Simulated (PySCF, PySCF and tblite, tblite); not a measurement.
# C₇H₁₁Cl: telling isomers apart by computed NMR

Aim: see whether computed shieldings tell isomers of C₇H₁₁Cl apart.

Computed with tblite 0.8.0 (tight binding) and PySCF 2.14.0 (DFT, with response routines of our own); each step states its level. Atoms count from 0 throughout.

### Step 1. The molecule as given

19 atoms, charge 0, multiplicity 1; geometry from: MMFF94s geometry. This is the first candidate.

Bonds of the start (Å): C1–C2 1.50, C1–C6 1.52, C1–C7 1.52, C2–C3 1.53, C2–H8 1.10, C2–H9 1.10, C3–C4 1.52, C3–H10 1.09, C3–H11 1.11, C4–C5 1.52, C4–H12 1.10, C4–H13 1.09, C5–C6 1.51, C5–H14 1.09, C5–H15 1.11, C6–C7 1.52, C6–H16 1.08, C7–H17 1.08, C7–H18 1.09, Cl0–C1 1.78.

### Step 2. GFN2-xTB relaxation, isomer A, conformer 1

Job settings and geometry (Å):

```
{"job": {"xc": "GFN2-xTB", "basis": "xTB", "kind": "relax"}, "charge": 0, "multiplicity": 1}
Cl     2.432800     1.456100    -1.185100
C      1.161700     0.650300    -0.234000
C     -0.000400     1.518800     0.129900
C     -1.254100     0.749400     0.541400
C     -1.537600    -0.401100    -0.414400
C     -0.424800    -1.439800    -0.394200
C      0.944700    -0.823400    -0.511700
C      1.669400    -0.390800     0.753000
H     -0.267900     2.127400    -0.747400
H      0.270000     2.219400     0.927100
H     -2.115000     1.420100     0.584400
H     -1.127100     0.338600     1.564300
H     -1.646300     0.003900    -1.427300
H     -2.483600    -0.880600    -0.169500
H     -0.575900    -2.140100    -1.211200
H     -0.484500    -2.020900     0.547800
H      1.538900    -1.298100    -1.277800
H      2.728600    -0.590500     0.806800
H      1.161300    -0.489500     1.710400
```

On the command line:

```
$ OMP_NUM_THREADS=1 python ens_run.py task.json out
```

One launch serves the whole session.

Standard output:

```text
step      E/eV     max force
  0    -684.27722    1.406
  1    -684.31720    0.462
  2    -684.32592    0.273
  3    -684.33652    0.196
  4    -684.34081    0.184
  5    -684.34473    0.146
  6    -684.34670    0.091
  7    -684.34805    0.097
  8    -684.34904    0.087
  9    -684.34983    0.064
 10    -684.35029    0.041
 11    -684.35060    0.043
 12    -684.35092    0.052
 13    -684.35128    0.055
 14    -684.35163    0.040
 15    -684.35163    0.040
 16    -684.35180    0.035
 17    -684.35213    0.034
 18    -684.35222    0.033
 19    -684.35246    0.036
 20    -684.35262    0.035
 21    -684.35282    0.040
 22    -684.35301    0.045
 23    -684.35323    0.032
 24    -684.35343    0.034
 25    -684.35360    0.028
 26    -684.35374    0.038
 27    -684.35385    0.034
 28    -684.35394    0.025
 29    -684.35401    0.020
 30    -684.35408    0.019
 31    -684.35412    0.018
 32    -684.35415    0.010
 33    -684.35416    0.006
 34    -684.35416    0.005
 35    -684.35417    0.006
 36    -684.35417    0.005
 37    -684.35417    0.005
 38    -684.35418    0.004
 39    -684.35418    0.004
```

Gain 0.077 eV; displacement 0.04 Å root mean square.

GFN2-xTB relaxation, isomer A, conformer 2:

Job settings and geometry (Å):

```
{"job": {"xc": "GFN2-xTB", "basis": "xTB", "kind": "relax"}, "charge": 0, "multiplicity": 1}
Cl     2.955400    -0.596500    -0.528100
C      1.302100    -0.312800     0.079400
C      0.966100     1.119200     0.379600
C     -0.323400     1.571700    -0.340400
C     -1.460900     0.576700    -0.075200
C     -1.149900    -0.785100    -0.696100
C      0.236800    -1.274700    -0.394200
C      0.756600    -1.377000     1.021000
H      1.775300     1.788900     0.072800
H      0.838000     1.258400     1.463400
H     -0.142400     1.646200    -1.412000
H     -0.613200     2.556800     0.026100
H     -2.394500     0.965400    -0.506400
H     -1.626300     0.477300     0.993300
H     -1.251500    -0.703600    -1.781400
H     -1.885300    -1.520100    -0.344100
H      0.523300    -2.070500    -1.067700
H      1.378800    -2.235700     1.263300
H      0.105000    -1.075300     1.839000
```

Standard output:

```text
step      E/eV     max force
  0    -684.29161    1.075
  1    -684.31726    0.315
  2    -684.32466    0.220
  3    -684.33106    0.156
  4    -684.33395    0.150
  5    -684.33687    0.133
  6    -684.33843    0.079
  7    -684.33949    0.070
  8    -684.34021    0.085
  9    -684.34077    0.079
 10    -684.34113    0.042
 11    -684.34146    0.045
 12    -684.34185    0.052
 13    -684.34235    0.075
 14    -684.34287    0.065
 15    -684.34335    0.048
 16    -684.34377    0.057
 17    -684.34415    0.052
 18    -684.34448    0.052
 19    -684.34477    0.040
 20    -684.34477    0.040
 21    -684.34489    0.033
 22    -684.34512    0.025
 23    -684.34516    0.024
 24    -684.34530    0.018
 25    -684.34536    0.016
 26    -684.34542    0.017
 27    -684.34546    0.014
 28    -684.34550    0.015
 29    -684.34554    0.013
 30    -684.34558    0.013
 31    -684.34561    0.014
 32    -684.34563    0.014
 33    -684.34566    0.014
 34    -684.34569    0.013
 35    -684.34571    0.014
 36    -684.34573    0.014
 37    -684.34575    0.011
 38    -684.34577    0.012
 39    -684.34580    0.010
 40    -684.34581    0.007
 41    -684.34582    0.006
 42    -684.34583    0.006
 43    -684.34584    0.006
 44    -684.34585    0.007
 45    -684.34585    0.006
 46    -684.34586    0.005
 47    -684.34586    0.004
 48    -684.34586    0.004
```

Relaxing gained 0.054 eV and moved the atoms by 0.05 Å on average (rms).

### Step 3. Shieldings, isomer A, conformer 1: PBE0/pcSseg-1 in dimethylsulfoxide

Job settings and geometry (Å):

```
{"job": {"xc": "PBE0", "basis": "pcSseg-1", "solvent": "dimethylsulfoxide", "kind": "nmr", "pop": true}, "charge": 0, "multiplicity": 1}
Cl     2.368104     1.454354    -1.185537
C      1.145649     0.617159    -0.210315
C     -0.015902     1.522778     0.119703
C     -1.242599     0.728321     0.566568
C     -1.536937    -0.384671    -0.432911
C     -0.440797    -1.448174    -0.387050
C      0.947163    -0.841858    -0.492319
C      1.667028    -0.397242     0.755153
H     -0.271484     2.091933    -0.777879
H      0.281650     2.236882     0.892296
H     -2.094017     1.407032     0.637822
H     -1.077645     0.297617     1.555814
H     -1.592274     0.041807    -1.436379
H     -2.499634    -0.847411    -0.209493
H     -0.588807    -2.158202    -1.201709
H     -0.521234    -2.003453     0.551336
H      1.569522    -1.265468    -1.270057
H      2.734171    -0.545687     0.815161
H      1.158241    -0.496464     1.702336
```

Standard output:

```text
coarse grid: 16048 points
cycle   1  E = -732.9249374398  dE =  1.148e+00  |g| = 3.968e-01  |ddm| = 3.936e+00
cycle   2  E = -732.9215651266  dE =  3.372e-03  |g| = 4.365e-01  |ddm| = 7.381e-01
cycle   3  E = -732.9676183825  dE = -4.605e-02  |g| = 4.272e-02  |ddm| = 3.938e-01
cycle   4  E = -732.9679791944  dE = -3.608e-04  |g| = 1.881e-02  |ddm| = 6.704e-02
cycle   5  E = -732.9680538436  dE = -7.465e-05  |g| = 4.957e-03  |ddm| = 2.355e-02
cycle   6  E = -732.9680590510  dE = -5.207e-06  |g| = 1.814e-03  |ddm| = 6.600e-03
final grid: 149296 points
cycle   7  E = -733.0178490978  dE = -6.918e-05  |g| = 1.069e-02  |ddm| = 4.604e-02
cycle   8  E = -733.0178311967  dE =  1.790e-05  |g| = 1.362e-02  |ddm| = 2.462e-02
cycle   9  E = -733.0178783509  dE = -4.715e-05  |g| = 1.213e-03  |ddm| = 1.441e-02
cycle  10  E = -733.0178786186  dE = -2.677e-07  |g| = 3.557e-04  |ddm| = 1.430e-03
cycle  11  E = -733.0178786472  dE = -2.852e-08  |g| = 7.808e-05  |ddm| = 3.635e-04
cycle  12  E = -733.0178786485  dE = -1.331e-09  |g| = 2.206e-05  |ddm| = 1.096e-04
cycle  13  E = -733.0178786486  dE = -1.064e-10  |g| = 3.907e-06  |ddm| = 2.543e-05
converged SCF energy = -733.0178786486

GIAO shielding tensors (ppm)
atom      isotropic    diamagn.    paramagn.     s11        s22        s33       span
  0 Cl     742.290    1146.824    -404.534    466.822    676.103   1083.945    617.123
  1 C      136.463     247.248    -110.784    101.291    104.771    203.329    102.038
  2 C      149.917     242.842     -92.925    135.150    149.621    164.979     29.828
  3 C      161.809     247.149     -85.340    157.909    159.425    168.093     10.184
  4 C      161.233     246.565     -85.332    154.822    161.758    167.119     12.297
  5 C      157.394     244.324     -86.929    145.249    159.838    167.096     21.847
  6 C      162.083     248.560     -86.478    122.118    161.099    203.031     80.913
  7 C      163.904     252.180     -88.276    139.612    153.398    198.702     59.091
  8 H       29.675      29.487       0.187     24.621     29.455     34.947     10.327
  9 H       29.223      28.518       0.705     24.662     27.979     35.028     10.367
 10 H       30.012      29.008       1.004     24.581     27.545     37.912     13.331
 11 H       30.776      30.489       0.287     27.015     28.755     36.559      9.544
 12 H       30.534      30.244       0.290     27.227     27.942     36.432      9.205
 13 H       30.233      29.075       1.158     25.093     27.567     38.040     12.947
 14 H       29.346      29.141       0.205     24.328     27.418     36.291     11.963
 15 H       30.351      29.390       0.961     24.931     28.944     37.180     12.249
 16 H       30.192      31.203      -1.010     22.890     29.259     38.427     15.537
 17 H       30.552      31.276      -0.725     24.687     27.820     39.148     14.460
 18 H       31.012      31.136      -0.124     24.660     30.126     38.251     13.591
```

It took 40 s on 1 thread of Arm Neoverse V2, shared host.

This run: HOMO -7.51 eV, LUMO 0.74 eV; dipole 3.03 D.

### Step 4. Shieldings, isomer A, conformer 2: PBE0/pcSseg-1 in dimethylsulfoxide

Job settings and geometry (Å):

```
{"job": {"xc": "PBE0", "basis": "pcSseg-1", "solvent": "dimethylsulfoxide", "kind": "nmr", "pop": false}, "charge": 0, "multiplicity": 1}
Cl     2.931505    -0.575456    -0.475280
C      1.280160    -0.323421     0.117985
C      0.952977     1.133516     0.374620
C     -0.326845     1.556742    -0.347381
C     -1.455346     0.575633    -0.050100
C     -1.158973    -0.771851    -0.704391
C      0.237972    -1.268384    -0.400350
C      0.734392    -1.394391     1.013600
H      1.783565     1.756864     0.041720
H      0.833336     1.292179     1.450041
H     -0.148269     1.582398    -1.424117
H     -0.602016     2.562228    -0.025258
H     -2.400763     0.960786    -0.435922
H     -1.561626     0.459587     1.030140
H     -1.257317    -0.666199    -1.787800
H     -1.887786    -1.518284    -0.377287
H      0.582996    -2.032993    -1.086415
H      1.365411    -2.234832     1.258552
H      0.086824    -1.084871     1.820183
```

Standard output:

```text
coarse grid: 16048 points
cycle   1  E = -732.9235004061  dE =  1.148e+00  |g| = 3.994e-01  |ddm| = 3.929e+00
cycle   2  E = -732.9197751215  dE =  3.725e-03  |g| = 4.409e-01  |ddm| = 7.419e-01
cycle   3  E = -732.9667393343  dE = -4.696e-02  |g| = 4.218e-02  |ddm| = 3.944e-01
cycle   4  E = -732.9670902476  dE = -3.509e-04  |g| = 1.861e-02  |ddm| = 6.610e-02
cycle   5  E = -732.9671631732  dE = -7.293e-05  |g| = 5.138e-03  |ddm| = 2.340e-02
cycle   6  E = -732.9671688384  dE = -5.665e-06  |g| = 1.831e-03  |ddm| = 6.923e-03
final grid: 149296 points
cycle   7  E = -733.0167477590  dE = -6.518e-05  |g| = 1.063e-02  |ddm| = 4.561e-02
cycle   8  E = -733.0167299005  dE =  1.786e-05  |g| = 1.357e-02  |ddm| = 2.451e-02
cycle   9  E = -733.0167766511  dE = -4.675e-05  |g| = 1.199e-03  |ddm| = 1.428e-02
cycle  10  E = -733.0167769122  dE = -2.611e-07  |g| = 3.519e-04  |ddm| = 1.406e-03
cycle  11  E = -733.0167769402  dE = -2.801e-08  |g| = 7.418e-05  |ddm| = 3.556e-04
cycle  12  E = -733.0167769415  dE = -1.207e-09  |g| = 2.077e-05  |ddm| = 1.038e-04
cycle  13  E = -733.0167769416  dE = -1.035e-10  |g| = 3.716e-06  |ddm| = 2.395e-05
converged SCF energy = -733.0167769416

GIAO shielding tensors (ppm)
atom      isotropic    diamagn.    paramagn.     s11        s22        s33       span
  0 Cl     728.319    1146.914    -418.595    387.961    717.279   1079.717    691.755
  1 C      139.325     247.151    -107.826    105.402    110.961    201.613     96.211
  2 C      147.292     242.718     -95.426    126.079    147.257    168.539     42.461
  3 C      160.887     246.435     -85.547    155.467    162.262    164.934      9.467
  4 C      165.617     247.349     -81.732    159.619    164.445    172.788     13.169
  5 C      160.480     243.478     -82.997    157.477    158.569    165.395      7.917
  6 C      160.579     248.153     -87.575    124.584    159.770    197.381     72.797
  7 C      164.256     252.076     -87.820    122.446    175.706    194.616     72.170
  8 H       29.372      29.368       0.004     23.853     29.776     34.486     10.633
  9 H       29.556      28.928       0.629     24.768     28.331     35.569     10.801
 10 H       30.451      30.146       0.305     26.636     28.413     36.304      9.668
 11 H       30.255      29.025       1.230     24.858     27.696     38.211     13.353
 12 H       30.197      29.109       1.088     24.837     27.507     38.246     13.409
 13 H       30.937      30.539       0.398     27.108     28.810     36.893      9.785
 14 H       29.706      29.514       0.192     24.999     27.541     36.579     11.580
 15 H       29.828      28.639       1.189     24.596     27.448     37.440     12.844
 16 H       30.208      31.001      -0.794     23.264     28.952     38.406     15.141
 17 H       30.648      31.288      -0.640     24.889     27.726     39.329     14.440
 18 H       31.051      31.088      -0.038     24.950     30.042     38.160     13.209
```

Run time: 30 s. Hardware: 1 thread of Arm Neoverse V2, shared host.

Key values: HOMO -7.48 eV, LUMO 0.72 eV; dipole 2.98 D.

### Step 5. The ensemble, isomer A: properties at PBE0/pcSseg-1 in dimethylsulfoxide

Job settings and geometry (Å):

```
{"job": {"study": "conf", "smiles": "Cl[C@@]12CCCC[C@@H]1C2", "search": {"seed": 7133, "n_embed": 60, "ff_keep": 14, "window": 2.5, "nmax": 3, "temps": [250, 298.15, 350], "t_ref": 298.15, "order": 0.001}, "level": {"nmr": {"xc": "PBE0", "basis": "pcSseg-1", "solvent": "dimethylsulfoxide"}}, "kind": "conf"}, "charge": 0, "multiplicity": 1}
Cl     2.368104     1.454354    -1.185537
C      1.145649     0.617159    -0.210315
C     -0.015902     1.522778     0.119703
C     -1.242599     0.728321     0.566568
C     -1.536937    -0.384671    -0.432911
C     -0.440797    -1.448174    -0.387050
C      0.947163    -0.841858    -0.492319
C      1.667028    -0.397242     0.755153
H     -0.271484     2.091933    -0.777879
H      0.281650     2.236882     0.892296
H     -2.094017     1.407032     0.637822
H     -1.077645     0.297617     1.555814
H     -1.592274     0.041807    -1.436379
H     -2.499634    -0.847411    -0.209493
H     -0.588807    -2.158202    -1.201709
H     -0.521234    -2.003453     0.551336
H      1.569522    -1.265468    -1.270057
H      2.734171    -0.545687     0.815161
H      1.158241    -0.496464     1.702336
```

Standard output:

```text
conformer  sym    E(xTB)   E(DFT)   G(298.15 K)  weight  dipole/D
    1     C1      0.000    0.000    0.000   0.7567    3.034
    2     C1      0.192    0.690    0.672   0.2433    2.978

mean shielding (ppm) by class
class atoms           250 K   298.15 K      350 K
  0 Cl 0            739.412    738.891    738.452
  1 C  1            137.053     137.16     137.25
  2 C  2            149.376    149.278    149.196
  3 C  3            161.619    161.585    161.556
  4 C  4            162.136      162.3    162.437
  5 C  5             158.03    158.145    158.242
  6 C  6            161.773    161.717    161.669
  7 C  7            163.976     163.99    164.001
  8 H  8             29.612     29.601     29.591
  9 H  9             29.291     29.304     29.314
 10 H  10            30.103     30.119     30.133
 11 H  11            30.669     30.649     30.633
 12 H  12            30.464     30.452     30.441
 13 H  13            30.378     30.404     30.426
 14 H  14             29.42     29.433     29.445
 15 H  15            30.244     30.224     30.208
 16 H  16            30.195     30.196     30.196
 17 H  17            30.571     30.575     30.578
 18 H  18             31.02     31.022     31.023
```

The search (ETKDG and KDG, MMFF94s, GFN2-xTB) embedded 60 structures, kept 4 distinct ones after the force field and 4 after xTB; 2 were carried on (window 2.5 kcal/mol at the search's own energies). Energies: PBE0/pcSseg-1 in dimethylsulfoxide with D3(BJ).

Conformer by conformer (298 K):

| no. | group | mirror pair | ΔE xTB | ΔE DFT | ΔG | weight (%) | μ (D) | A, B, C (GHz) |
| --- | --- | --- | --- | --- | --- | --- | --- | --- |
| 1 | C1 | no | 0.00 | 0.00 | 0.00 | 75.7 | 3.03 | 3.03, 1.32, 1.13 |
| 2 | C1 | no | 0.19 | 0.69 | 0.67 | 24.3 | 2.98 | 3.08, 1.33, 1.11 |

Energies in kcal/mol. ΔG holds xTB vibrations and rotation, symmetry numbers and mirror pairs.

Weights (%) by temperature:

| no. | 250 K | 298 K | 350 K |
| --- | --- | --- | --- |
| 1 | 79.4 | 75.7 | 72.5 |
| 2 | 20.6 | 24.3 | 27.5 |

How the weights hang on the way they are made:

| scheme | 1 | 2 | mean μ (D) |
| --- | --- | --- | --- |
| DFT free energy | 76 | 24 | 3.02 |
| DFT energy, symmetry counted | 76 | 24 | 3.02 |
| DFT energy alone | 76 | 24 | 3.02 |
| xTB energy, symmetry counted | 58 | 42 | 3.01 |
| xTB free energy | 57 | 43 | 3.01 |
| lowest conformer only | 100 | 0 | 3.03 |
| equal weights | 50 | 50 | 3.01 |

Shifts against references run at the same level (1H TMS 31.69, 13C TMS 187.9 ppm of shielding), by class of atoms, at 298 K:

| atoms | environment | no. 1 | no. 2 | average |
| --- | --- | --- | --- | --- |
| C1 | three-membered-ring carbon bearing a halogen | 51.4 | 48.5 | 50.7 |
| C2 | sp3 CH2 in a ring | 38.0 | 40.6 | 38.6 |
| C5 | sp3 CH2 in a ring | 30.5 | 27.4 | 29.7 |
| C3 | sp3 CH2 in a ring | 26.1 | 27.0 | 26.3 |
| C6 | three-membered-ring carbon | 25.8 | 27.3 | 26.2 |
| C4 | sp3 CH2 in a ring | 26.6 | 22.3 | 25.6 |
| C7 | three-membered-ring carbon | 24.0 | 23.6 | 23.9 |
| H9 | hydrogen on an sp3 CH2 in a ring | 2.47 | 2.13 | 2.39 |
| H14 | hydrogen on an sp3 CH2 in a ring | 2.34 | 1.98 | 2.26 |
| H8 | hydrogen on an sp3 CH2 in a ring | 2.02 | 2.32 | 2.09 |
| H10 | hydrogen on an sp3 CH2 in a ring | 1.68 | 1.24 | 1.57 |
| H16 | hydrogen on a three-membered-ring carbon | 1.50 | 1.48 | 1.49 |
| H15 | hydrogen on an sp3 CH2 in a ring | 1.34 | 1.86 | 1.47 |
| H13 | hydrogen on an sp3 CH2 in a ring | 1.46 | 0.75 | 1.29 |
| H12 | hydrogen on an sp3 CH2 in a ring | 1.16 | 1.49 | 1.24 |
| H17 | hydrogen on a three-membered-ring carbon | 1.14 | 1.04 | 1.12 |
| H11 | hydrogen on an sp3 CH2 in a ring | 0.91 | 1.44 | 1.04 |
| H18 | hydrogen on a three-membered-ring carbon | 0.68 | 0.64 | 0.67 |
| Cl0 | chlorine bonded to C | 742 (σ) | 728 (σ) | 739 (σ) |

Effective distances for nuclear Overhauser effects, ⟨r⁻⁶⟩^(−1/6) over all pairs of two classes (Å): H8···H9 1.76; H10···H11 1.76; H14···H15 1.76; H12···H13 1.77; H17···H18 1.81; H14···H16 2.35; H8···H10 2.41; H12···H14 2.42.

### Step 6. GFN2-xTB relaxation, isomer B, conformer 1

Job settings and geometry (Å):

```
{"job": {"xc": "GFN2-xTB", "basis": "xTB", "kind": "relax"}, "charge": 0, "multiplicity": 1}
Cl     3.443100    -0.694800     0.518400
C      1.736700    -0.266600     0.547300
C      1.121500     0.330700    -0.671800
C      0.119600     1.454400    -0.518600
C     -1.312600     0.934300    -0.357600
C     -1.405700    -0.168300     0.683100
C     -0.601500    -1.394600     0.254200
C      0.774600    -1.072000    -0.250100
H      1.460600     0.080100     1.539100
H      1.728900     0.463300    -1.549800
H      0.385100     2.049600     0.363600
H      0.170300     2.113200    -1.374800
H     -1.973300     1.769800    -0.078400
H     -1.662900     0.551200    -1.331800
H     -2.451100    -0.442600     0.842700
H     -1.030500     0.209300     1.658500
H     -0.527900    -2.099000     1.097200
H     -1.153300    -1.917500    -0.540100
H      1.168600    -1.891300    -0.838600
```

Standard output:

```text
step      E/eV     max force
  0    -684.21791    0.746
  1    -684.24341    0.312
  2    -684.24915    0.243
  3    -684.25473    0.175
  4    -684.25787    0.139
  5    -684.26086    0.096
  6    -684.26214    0.074
  7    -684.26289    0.064
  8    -684.26346    0.068
  9    -684.26401    0.055
 10    -684.26447    0.056
 11    -684.26487    0.042
 12    -684.26529    0.049
 13    -684.26582    0.070
 14    -684.26647    0.081
 15    -684.26716    0.070
 16    -684.26773    0.049
 17    -684.26812    0.041
 18    -684.26840    0.061
 19    -684.26865    0.055
 20    -684.26887    0.034
 21    -684.26887    0.034
 22    -684.26895    0.025
 23    -684.26904    0.015
 24    -684.26907    0.016
 25    -684.26915    0.020
 26    -684.26919    0.019
 27    -684.26924    0.014
 28    -684.26928    0.012
 29    -684.26931    0.014
 30    -684.26933    0.012
 31    -684.26934    0.009
 32    -684.26936    0.011
 33    -684.26937    0.010
 34    -684.26938    0.006
 35    -684.26939    0.007
 36    -684.26940    0.007
 37    -684.26941    0.007
 38    -684.26942    0.007
 39    -684.26943    0.005
 40    -684.26943    0.005
 41    -684.26944    0.008
 42    -684.26944    0.008
 43    -684.26945    0.006
 44    -684.26946    0.005
 45    -684.26946    0.004
 46    -684.26946    0.004
 47    -684.26947    0.004
 48    -684.26947    0.004
 49    -684.26947    0.004
```

The energy fell by 0.052 eV, and the atoms moved 0.04 Å (root mean square).

(Part 1 of 4 ends here.)
